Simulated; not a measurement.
# C3H5O6−: geometry at several levels, part 2 of 4

Wanted for C3H5O6−: geometry at several levels. Charge -1.

Gaussian bases. The steps go on from the part before.

## 3. Relaxation, HF/STO-3G

File input.yaml:

```yaml
crystal:
  periodic: [false, false, false]
  atoms:
    - { symbol: O, position_ang: [2.0601421, -0.13104057, 0.18453619] }
    - { symbol: C, position_ang: [2.12702684, 0.94009087, -0.42366688] }
    - { symbol: O, position_ang: [1.15797118, 1.64617008, -0.93139754] }
    - { symbol: O, position_ang: [0.08124652, -3.11420855, 0.54558962] }
    - { symbol: C, position_ang: [-0.12860003, -1.99666633, 0.98435437] }
    - { symbol: O, position_ang: [0.01548692, -1.69290362, 2.30295912] }
    - { symbol: O, position_ang: [-1.06091857, 0.64424887, -0.61170492] }
    - { symbol: C, position_ang: [-2.14139076, 1.25585275, -0.97932765] }
    - { symbol: O, position_ang: [-2.25887578, 2.36718971, -1.51011352] }
    - { symbol: H, position_ang: [3.13057883, 1.4284524, -0.59828632] }
    - { symbol: H, position_ang: [0.10216045, 1.20228901, -0.78877975] }
    - { symbol: H, position_ang: [-0.47573701, -1.10781697, 0.40905991] }
    - { symbol: H, position_ang: [0.35602453, -2.51012853, 2.72538587] }
    - { symbol: H, position_ang: [-3.07355521, 0.64660091, -0.76178849] }
total_charge: -1
basis:
  gaussian: { orbitals: STO-3G }
hamiltonian:
  xc: hf
relax:
  f_tol: 0.004
  max_steps: 150
```

Command:

```console
> dft run input.yaml --threads 4 --pin off --max-ram 10240MiB --backend cpu --events-out ev --progress --plain --runs-dir out
```

The program printed:

```text
Warning: RAYON_NUM_THREADS=4 ignored (pool sized by the plan → 4); use --threads N
The last accepted step is kept in <dir> (removed where the run ends without a failure and the disk answers)
Engine: dft, aarch64-unknown-linux-gnu
Functional definition: HF
  exchange = exact_x
  correlation = 0
772 factors; integrals over basis functions are off by at most 1.1e-5 eV
mean field evaluation 1: about -15171.7459 eV, gradient 5.9e1 eV
mean field evaluation 2: about -15172.0240 eV, gradient 6.0e1 eV
mean field evaluation 4: about -15183.1085 eV, gradient 4.2e0 eV
mean field evaluation 8: about -15183.2285 eV, gradient 9.0e-2 eV
mean field -15183.21887441 eV, -557.9730020791 hartree, gradient 1.4e-5 eV, S^2 0.000000; 0 other end points of the search recorded, 0 dependent functions left out
[... from here on, the SCF cycles and remarks between the steps are left out, and one step in 2 is shown ...]
relax step   1: F+E_penalty+E_count = -15183.21887441 eV  Δ(F+E_penalty+E_count) = +0.000e0 eV  max|allowed force component| = 2.766e0 eV/Å  Δτ_max = 0.0000 Å  (32 SCF iters, accepted)
relax step   2: F+E_penalty+E_count = -15183.52589417 eV  Δ(F+E_penalty+E_count) = -3.070e-1 eV  max|allowed force component| = 7.181e-1 eV/Å  Δτ_max = 0.1947 Å  (40 SCF iters, accepted)
relax step   4: F+E_penalty+E_count = -15183.55865805 eV  Δ(F+E_penalty+E_count) = -3.276e-2 eV  max|allowed force component| = 4.514e-1 eV/Å  Δτ_max = 0.0456 Å  (31 SCF iters, accepted)
relax step   6: F+E_penalty+E_count = -15183.59617036 eV  Δ(F+E_penalty+E_count) = -1.663e-2 eV  max|allowed force component| = 3.434e-1 eV/Å  Δτ_max = 0.1479 Å  (38 SCF iters, accepted)
relax step   8: F+E_penalty+E_count = -15183.61264713 eV  Δ(F+E_penalty+E_count) = -6.675e-3 eV  max|allowed force component| = 7.505e-1 eV/Å  Δτ_max = 0.1868 Å  (38 SCF iters, accepted)
relax step  10: F+E_penalty+E_count = -15183.63244280 eV  Δ(F+E_penalty+E_count) = -6.399e-3 eV  max|allowed force component| = 1.036e-1 eV/Å  Δτ_max = 0.1006 Å  (31 SCF iters, accepted)
relax step  12: F+E_penalty+E_count = -15183.63632500 eV  Δ(F+E_penalty+E_count) = -1.393e-3 eV  max|allowed force component| = 1.355e-1 eV/Å  Δτ_max = 0.0739 Å  (31 SCF iters, accepted)
relax step  14: F+E_penalty+E_count = -15183.63767799 eV  Δ(F+E_penalty+E_count) = -6.460e-4 eV  max|allowed force component| = 8.628e-2 eV/Å  Δτ_max = 0.0168 Å  (31 SCF iters, accepted)
relax step  16: F+E_penalty+E_count = -15183.63824140 eV  Δ(F+E_penalty+E_count) = -1.332e-4 eV  max|allowed force component| = 3.003e-2 eV/Å  Δτ_max = 0.0145 Å  (32 SCF iters, accepted)
relax step  18: F+E_penalty+E_count = -15183.63840087 eV  Δ(F+E_penalty+E_count) = -3.541e-5 eV  max|allowed force component| = 2.486e-2 eV/Å  Δτ_max = 0.0064 Å  (32 SCF iters, accepted)
relax step  20: F+E_penalty+E_count = -15183.63845658 eV  Δ(F+E_penalty+E_count) = -1.820e-5 eV  max|allowed force component| = 1.130e-2 eV/Å  Δτ_max = 0.0062 Å  (33 SCF iters, accepted)
relax step  22: F+E_penalty+E_count = -15183.63847869 eV  Δ(F+E_penalty+E_count) = -1.122e-5 eV  max|allowed force component| = 1.276e-2 eV/Å  Δτ_max = 0.0052 Å  (32 SCF iters, accepted)
relax step  24: F+E_penalty+E_count = -15183.63850269 eV  Δ(F+E_penalty+E_count) = -1.319e-5 eV  max|allowed force component| = 1.137e-2 eV/Å  Δτ_max = 0.0120 Å  (33 SCF iters, accepted)
relax step  26: F+E_penalty+E_count = -15183.63853897 eV  Δ(F+E_penalty+E_count) = -2.129e-5 eV  max|allowed force component| = 4.060e-2 eV/Å  Δτ_max = 0.0219 Å  (32 SCF iters, accepted)
relax step  28: F+E_penalty+E_count = -15183.63863943 eV  Δ(F+E_penalty+E_count) = -8.094e-5 eV  max|allowed force component| = 3.996e-2 eV/Å  Δτ_max = 0.0252 Å  (31 SCF iters, accepted)
relax step  30: F+E_penalty+E_count = -15183.63864731 eV  Δ(F+E_penalty+E_count) = +1.735e-5 eV  max|allowed force component| = 1.131e-1 eV/Å  Δτ_max = 0.0251 Å  (32 SCF iters, rejected (line search))
relax step  32: F+E_penalty+E_count = -15183.63881883 eV  Δ(F+E_penalty+E_count) = -6.604e-5 eV  max|allowed force component| = 6.459e-2 eV/Å  Δτ_max = 0.0285 Å  (32 SCF iters, accepted)
relax step  34: F+E_penalty+E_count = -15183.63892164 eV  Δ(F+E_penalty+E_count) = -6.569e-5 eV  max|allowed force component| = 1.013e-1 eV/Å  Δτ_max = 0.0240 Å  (32 SCF iters, accepted)
relax step  36: F+E_penalty+E_count = -15183.63911944 eV  Δ(F+E_penalty+E_count) = -1.152e-4 eV  max|allowed force component| = 1.307e-1 eV/Å  Δτ_max = 0.0525 Å  (31 SCF iters, accepted)
relax step  38: F+E_penalty+E_count = -15183.63934078 eV  Δ(F+E_penalty+E_count) = -1.418e-4 eV  max|allowed force component| = 5.933e-2 eV/Å  Δτ_max = 0.0059 Å  (32 SCF iters, accepted)
relax step  40: F+E_penalty+E_count = -15183.63951694 eV  Δ(F+E_penalty+E_count) = -1.506e-5 eV  max|allowed force component| = 1.925e-1 eV/Å  Δτ_max = 0.0734 Å  (30 SCF iters, accepted)
relax step  42: F+E_penalty+E_count = -15183.63989433 eV  Δ(F+E_penalty+E_count) = -1.228e-4 eV  max|allowed force component| = 1.194e-2 eV/Å  Δτ_max = 0.0121 Å  (31 SCF iters, accepted)
relax step  44: F+E_penalty+E_count = -15183.63330760 eV  Δ(F+E_penalty+E_count) = +6.835e-3 eV  max|allowed force component| = 9.103e-1 eV/Å  Δτ_max = 0.1404 Å  (37 SCF iters, rejected (line search))
relax step  46: F+E_penalty+E_count = -15183.63911741 eV  Δ(F+E_penalty+E_count) = +1.216e-3 eV  max|allowed force component| = 4.238e-1 eV/Å  Δτ_max = 0.0970 Å  (38 SCF iters, rejected (line search))
relax step  48: F+E_penalty+E_count = -15183.64042096 eV  Δ(F+E_penalty+E_count) = -8.743e-5 eV  max|allowed force component| = 3.820e-2 eV/Å  Δτ_max = 0.0086 Å  (32 SCF iters, accepted)
relax step  50: F+E_penalty+E_count = -15183.64037299 eV  Δ(F+E_penalty+E_count) = +2.068e-4 eV  max|allowed force component| = 3.169e-1 eV/Å  Δτ_max = 0.0729 Å  (30 SCF iters, rejected (line search))
relax step  52: F+E_penalty+E_count = -15183.64102888 eV  Δ(F+E_penalty+E_count) = -2.118e-4 eV  max|allowed force component| = 9.615e-2 eV/Å  Δτ_max = 0.0364 Å  (31 SCF iters, accepted)
relax step  54: F+E_penalty+E_count = -15183.64134503 eV  Δ(F+E_penalty+E_count) = -1.412e-4 eV  max|allowed force component| = 1.139e-1 eV/Å  Δτ_max = 0.0156 Å  (32 SCF iters, accepted)
relax step  56: F+E_penalty+E_count = -15183.64175020 eV  Δ(F+E_penalty+E_count) = -1.399e-4 eV  max|allowed force component| = 1.739e-1 eV/Å  Δτ_max = 0.0519 Å  (32 SCF iters, accepted)
relax step  58: F+E_penalty+E_count = -15183.64227857 eV  Δ(F+E_penalty+E_count) = -3.302e-4 eV  max|allowed force component| = 2.860e-2 eV/Å  Δτ_max = 0.0367 Å  (32 SCF iters, accepted)
relax step  60: F+E_penalty+E_count = -15183.64282351 eV  Δ(F+E_penalty+E_count) = -3.158e-4 eV  max|allowed force component| = 1.262e-1 eV/Å  Δτ_max = 0.0092 Å  (32 SCF iters, accepted)
relax step  62: F+E_penalty+E_count = -15183.64335044 eV  Δ(F+E_penalty+E_count) = -3.144e-4 eV  max|allowed force component| = 8.134e-2 eV/Å  Δτ_max = 0.0581 Å  (31 SCF iters, accepted)
relax step  64: F+E_penalty+E_count = -15183.64378986 eV  Δ(F+E_penalty+E_count) = -2.318e-4 eV  max|allowed force component| = 6.002e-2 eV/Å  Δτ_max = 0.0107 Å  (32 SCF iters, accepted)
relax step  66: F+E_penalty+E_count = -15183.64122727 eV  Δ(F+E_penalty+E_count) = +2.878e-3 eV  max|allowed force component| = 4.474e-1 eV/Å  Δτ_max = 0.1764 Å  (37 SCF iters, rejected (line search))
relax step  68: F+E_penalty+E_count = -15183.64413878 eV  Δ(F+E_penalty+E_count) = -3.335e-5 eV  max|allowed force component| = 8.924e-3 eV/Å  Δτ_max = 0.0014 Å  (32 SCF iters, accepted)
relax step  70: F+E_penalty+E_count = -15183.64435701 eV  Δ(F+E_penalty+E_count) = -2.082e-4 eV  max|allowed force component| = 5.165e-2 eV/Å  Δτ_max = 0.0715 Å  (31 SCF iters, accepted)
relax step  72: F+E_penalty+E_count = -15183.64456283 eV  Δ(F+E_penalty+E_count) = -1.950e-4 eV  max|allowed force component| = 4.827e-2 eV/Å  Δτ_max = 0.0094 Å  (32 SCF iters, accepted)
relax step  74: F+E_penalty+E_count = -15183.64475798 eV  Δ(F+E_penalty+E_count) = -7.943e-5 eV  max|allowed force component| = 2.902e-2 eV/Å  Δτ_max = 0.0333 Å  (31 SCF iters, accepted)
relax step  76: F+E_penalty+E_count = -15183.64482189 eV  Δ(F+E_penalty+E_count) = -5.524e-5 eV  max|allowed force component| = 3.796e-2 eV/Å  Δτ_max = 0.0082 Å  (32 SCF iters, accepted)
relax step  78: F+E_penalty+E_count = -15183.64485992 eV  Δ(F+E_penalty+E_count) = -1.398e-5 eV  max|allowed force component| = 2.259e-2 eV/Å  Δτ_max = 0.0238 Å  (31 SCF iters, accepted)
relax step  80: F+E_penalty+E_count = -15183.64482549 eV  Δ(F+E_penalty+E_count) = +5.424e-5 eV  max|allowed force component| = 2.729e-2 eV/Å  Δτ_max = 0.0112 Å  (32 SCF iters, rejected (line search))
relax step  82: F+E_penalty+E_count = -15183.64489278 eV  Δ(F+E_penalty+E_count) = -1.748e-6 eV  max|allowed force component| = 7.591e-3 eV/Å  Δτ_max = 0.0027 Å  (32 SCF iters, accepted)
relax step  84: F+E_penalty+E_count = -15183.64489690 eV  Δ(F+E_penalty+E_count) = -1.364e-6 eV  max|allowed force component| = 2.590e-3 eV/Å  Δτ_max = 0.0035 Å  (32 SCF iters, accepted)
[... 2 lines left out ...]
mean field -15183.64489690 eV, -557.9886581171 hartree, gradient 9.9e-6 eV, S^2 0.000000; 1 other end points of the search recorded, 0 dependent functions left out
[... 2 lines left out ...]
Total energy: -15183.64489690 eV, -557.9886581171 hartree
Atom 0 at     2.383759     0.478882    -1.559637 Å, force    -0.000433    -0.000052     0.000151 eV/Å
Atom 1 at     2.269903     1.527081    -0.925393 Å, force     0.000239    -0.000001     0.000195 eV/Å
Atom 2 at     1.238497     1.934243    -0.190505 Å, force     0.000039    -0.000487    -0.000364 eV/Å
Atom 3 at    -1.222363    -3.007189     0.781702 Å, force     0.000300     0.000206    -0.000026 eV/Å
Atom 4 at    -0.757671    -1.946275     1.167227 Å, force    -0.000282    -0.000530     0.002590 eV/Å
Atom 5 at    -0.308038    -1.861916     2.493136 Å, force    -0.000569    -0.001370    -0.001480 eV/Å
Atom 6 at    -0.498340     0.355538    -0.185871 Å, force     0.000269     0.000563    -0.000764 eV/Å
Atom 7 at    -1.555682     0.698415    -0.906106 Å, force    -0.001001     0.001541     0.001024 eV/Å
Atom 8 at    -1.710202     1.723626    -1.572014 Å, force     0.000319    -0.000828    -0.000261 eV/Å
Atom 9 at     3.101517     2.272941    -0.921260 Å, force     0.000080     0.000347     0.000054 eV/Å
Atom 10 at     0.423872     1.189692    -0.214683 Å, force     0.000625    -0.000094     0.000374 eV/Å
Atom 11 at    -0.627570    -0.954194     0.587369 Å, force     0.000148     0.001438    -0.001779 eV/Å
Atom 12 at    -0.471102    -2.769219     2.861757 Å, force     0.000236     0.000294     0.000500 eV/Å
Atom 13 at    -2.375019    -0.063495    -0.868902 Å, force     0.000030    -0.001028    -0.000215 eV/Å
Dipole moment:    -0.110468    -0.545844     0.605817 e Å
```

Wall time 69 s (4 threads of Arm Neoverse N1, shared host); peak memory 0.12 GiB.

The steps of the relaxation:

```
step  E - E(step 1) (eV)  largest force component (eV/Å)
   1              0.0000                          2.7656
   2             -0.3070                          0.7181
   3             -0.2348                          1.6332
   4             -0.3398                          0.4514
   5             -0.3607                          0.1252
   6             -0.3773                          0.3434
   7             -0.3871                          0.3758
   8             -0.3938                          0.7505
   9             -0.4072                          0.2899
  10             -0.4136                          0.1036
  11             -0.4161                          0.1323
  12             -0.4175                          0.1355
  13             -0.4182                          0.1331
  14             -0.4188                          0.0863
  15             -0.4192                          0.0448
  16             -0.4194                          0.0300
  17             -0.4195                          0.0235
  18             -0.4195                          0.0249
  19             -0.4196                          0.0175
  20             -0.4196                          0.0113
  21             -0.4196                          0.0124
  22             -0.4196                          0.0128
  23             -0.4196                          0.0117
  24             -0.4196                          0.0114
  25             -0.4196                          0.0173
  26             -0.4197                          0.0406
  27             -0.4197                          0.0392
  28             -0.4198                          0.0400
  29             -0.4198                          0.0648
  30             -0.4198                          0.1131
  31             -0.4199                          0.0437
  32             -0.4199                          0.0646
  33             -0.4200                          0.0798
  34             -0.4200                          0.1013
  35             -0.4201                          0.0917
  36             -0.4202                          0.1307
  37             -0.4203                          0.1193
  38             -0.4205                          0.0593
  39             -0.4206                          0.0161
  40             -0.4206                          0.1925
  41             -0.4209                          0.0457
  42             -0.4210                          0.0119
  43             -0.4213                          0.0420
  44             -0.4144                          0.9103
  45             -0.4215                          0.0556
  46             -0.4202                          0.4238
  47             -0.4053                          0.7485
  48             -0.4215                          0.0382
  49             -0.4217                          0.0782
  50             -0.4215                          0.3169
  51             -0.4219                          0.0531
  52             -0.4222                          0.0961
  53             -0.4223                          0.1334
  54             -0.4225                          0.1139
  55             -0.4227                          0.0990
  56             -0.4229                          0.1739
  57             -0.4231                          0.1165
  58             -0.4234                          0.0286
  59             -0.4236                          0.1754
  60             -0.4240                          0.1262
  61             -0.4242                          0.0543
  62             -0.4245                          0.0813
  63             -0.4247                          0.1330
  64             -0.4249                          0.0600
  65             -0.4252                          0.0311
  66             -0.4224                          0.4474
  67             -0.4252                          0.0457
  68             -0.4253                          0.0089
  69             -0.4253                          0.0113
  70             -0.4255                          0.0517
  71             -0.4255                          0.1405
  72             -0.4257                          0.0483
  73             -0.4258                          0.0075
  74             -0.4259                          0.0290
  75             -0.4259                          0.0899
  76             -0.4259                          0.0380
  77             -0.4260                          0.0110
  78             -0.4260                          0.0226
  79             -0.4260                          0.0091
  80             -0.4260                          0.0273
  81             -0.4260                          0.0077
  82             -0.4260                          0.0076
  83             -0.4260                          0.0054
  84             -0.4260                          0.0026
```

Step 1 is the start. Steps 3, 30, 44, 46, 47, 50, 66, 67 and more were tried and not accepted.

Before: Bond lengths: O1–C2 1.234 Å, C2–O3 1.302 Å, O4–C5 1.219 Å, C5–O6 1.361 Å, O7–C8 1.295 Å, C8–O9 1.237 Å, C2–H10 1.130 Å, O3–H11 1.154 Å, C5–H12 1.114 Å, O6–H13 0.981 Å, C8–H14 1.135 Å. Angles: O1–C2–O3 128.5°, O1–C2–H10 120.0°, O3–C2–H10 111.5°, C2–O3–H11 115.1°, O4–C5–O6 122.4°, O4–C5–H12 126.8°, O6–C5–H12 110.8°, C5–O6–H13 105.5°, O7–C8–O9 128.7°, O7–C8–H14 112.2°, O9–C8–H14 119.1°.

After: Bond lengths: O1–C2 1.230 Å, C2–O3 1.330 Å, O4–C5 1.221 Å, C5–O6 1.403 Å, O7–C8 1.324 Å, C8–O9 1.232 Å, C2–H10 1.117 Å, O3–H11 1.104 Å, C5–H12 1.156 Å, O6–H13 0.993 Å, C8–H14 1.119 Å. Angles: O1–C2–O3 128.1°, O1–C2–H10 120.1°, O3–C2–H10 111.8°, C2–O3–H11 110.7°, O4–C5–O6 118.2°, O4–C5–H12 129.1°, O6–C5–H12 112.7°, C5–O6–H13 104.1°, O7–C8–O9 127.5°, O7–C8–H14 113.0°, O9–C8–H14 119.5°.

(Continued in part 3 of 4.)
